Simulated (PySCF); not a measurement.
# USVWN5/def2-TZVP run of GePN2H6 (SMILES [NH][GeH]([NH2])[PH2])

What is the vertical ionisation energy of GePN2H6 at USVWN5/def2-TZVP? The job is set up through a Python script.

The results are computed with PySCF 2.14.0.

## Step 1: Starting point

The species is GePN2H6 (10 atoms), meant as a doublet with charge 0. SMILES: `[NH][GeH]([NH2])[PH2]`. Geometry: a GFN2-xTB relaxation, a rough one for these elements and not checked as a minimum. This is one conformer, not always the lowest.

Bond lengths: N1–Ge2 1.729 Å, Ge2–N3 1.826 Å, Ge2–P4 2.407 Å, N1–H5 1.012 Å, Ge2–H6 1.504 Å, N3–H7 1.007 Å, N3–H8 1.009 Å, P4–H9 1.388 Å, P4–H10 1.384 Å. Some angles: N1–Ge2–N3 124.1°, N1–Ge2–P4 103.1°, N3–Ge2–P4 108.4°, N1–Ge2–H6 112.1°, N3–Ge2–H6 105.7°, P4–Ge2–H6 100.9°, Ge2–N1–H5 119.6°, Ge2–N3–H7 117.7°, Ge2–N3–H8 119.0°, Ge2–P4–H9 95.7°.

## Step 2: The energy at USVWN5/def2-TZVP

input.py reads:

```python
from pyscf import gto, dft

molecule = gto.Mole()
molecule.atom = '''
N       -0.981540       1.579930       0.122740
Ge       0.019240       0.250730       0.594230
N        1.817950       0.164190       0.289840
P       -1.025250      -1.630250      -0.484240
H       -0.692600       2.175930      -0.642080
H       -0.166160      -0.112670       2.042160
H        2.283670      -0.708530       0.479950
H        2.188750       0.557000      -0.562180
H       -1.142010      -1.027660      -1.729680
H       -2.302060      -1.248670      -0.110750
'''
molecule.basis = 'def2-tzvp'
molecule.spin = 1
molecule.max_memory = 1860
molecule.verbose = 4
molecule.build()

mf = dft.UKS(molecule, xc='svwn')
mf.grids.level = 4
mf.conv_tol = 1e-10
mf.kernel()
if not mf.converged:
    mf = mf.newton().run(mf.mo_coeff, mf.mo_occ)

e_final = mf.e_tot
print('E(%s) = %.9f' % ('SVWN5', e_final))
```

On the command line:

```bash
$ OMP_NUM_THREADS=1 python input.py
```

Log:

```text
PySCF version 2.14.0

[... 122 lines left out ...]
converged SCF energy = -2526.14306108252  <S^2> = 0.75382779  2S+1 = 2.0038241
E(SVWN5) = -2526.143061083
```

Wall time 78 s (1 thread of Arm Neoverse V1, shared host); peak memory 1.4 GiB.

## Step 3: The singlet cation at the same level

input.py reads:

```python
from pyscf import gto, dft

molecule = gto.M(
    atom='''
N     -1.854842     2.985635     0.231945
Ge     0.036358     0.473811     1.122932
N      3.435428     0.310274     0.547718
P     -1.937442    -3.080726    -0.915081
H     -1.308824     4.111912    -1.213355
H     -0.313997    -0.212915     3.859123
H      4.315511    -1.338928     0.906974
H      4.136138     1.052577    -1.062366
H     -2.158086    -1.941996    -3.268621
H     -4.350263    -2.359644    -0.209287
''',
    basis='def2-tzvp',
    unit='bohr',
    charge=1,
    max_memory=1860,
    verbose=3,
)

calc0 = dft.RKS(molecule)
calc0.xc = 'svwn'
calc0.grids.level = 4
calc0.conv_tol = 1e-10
calc0.kernel()
if not calc0.converged:
    calc0 = calc0.newton().run(calc0.mo_coeff, calc0.mo_occ)

etot = calc0.e_tot
print('Final energy', etot)
```

On the command line:

```bash
$ OMP_NUM_THREADS=1 python input.py
```

Log:

```text
converged SCF energy = -2525.82794590927
Final energy -2525.82794590927
```

It took 54 s on 1 thread of Arm Neoverse V1, shared host; peak memory 1.4 GiB.

## Step 4: Outcome

At USVWN5/def2-TZVP:

| quantity | value |
| --- | --- |
| doublet GePN2H6: total energy | -2526.14306 Eh |
| doublet GePN2H6: dipole moment | 2.31 D |
| doublet GePN2H6: HOMO energy (highest over α and β) | -5.73 eV |
| doublet GePN2H6: LUMO energy (lowest over α and β) | -4.85 eV |
| doublet GePN2H6: ⟨S²⟩ | 0.754 |
| singlet cation: total energy | -2525.82795 Eh |
| singlet cation: HOMO energy | -11.93 eV |
| singlet cation: LUMO energy | -11.34 eV |
| singlet cation: HOMO–LUMO gap | 0.59 eV |
| vertical ionisation energy (to the singlet cation) | 8.575 eV |

**Reading.** The vertical ionisation energy comes to 8.57 eV (198 kcal/mol). Only the singlet of the ionised species was computed; a triplet could lie lower. Mulliken charges (singlet cation) run from -0.47 on N3 to +0.30 on H7; they depend strongly on the basis.
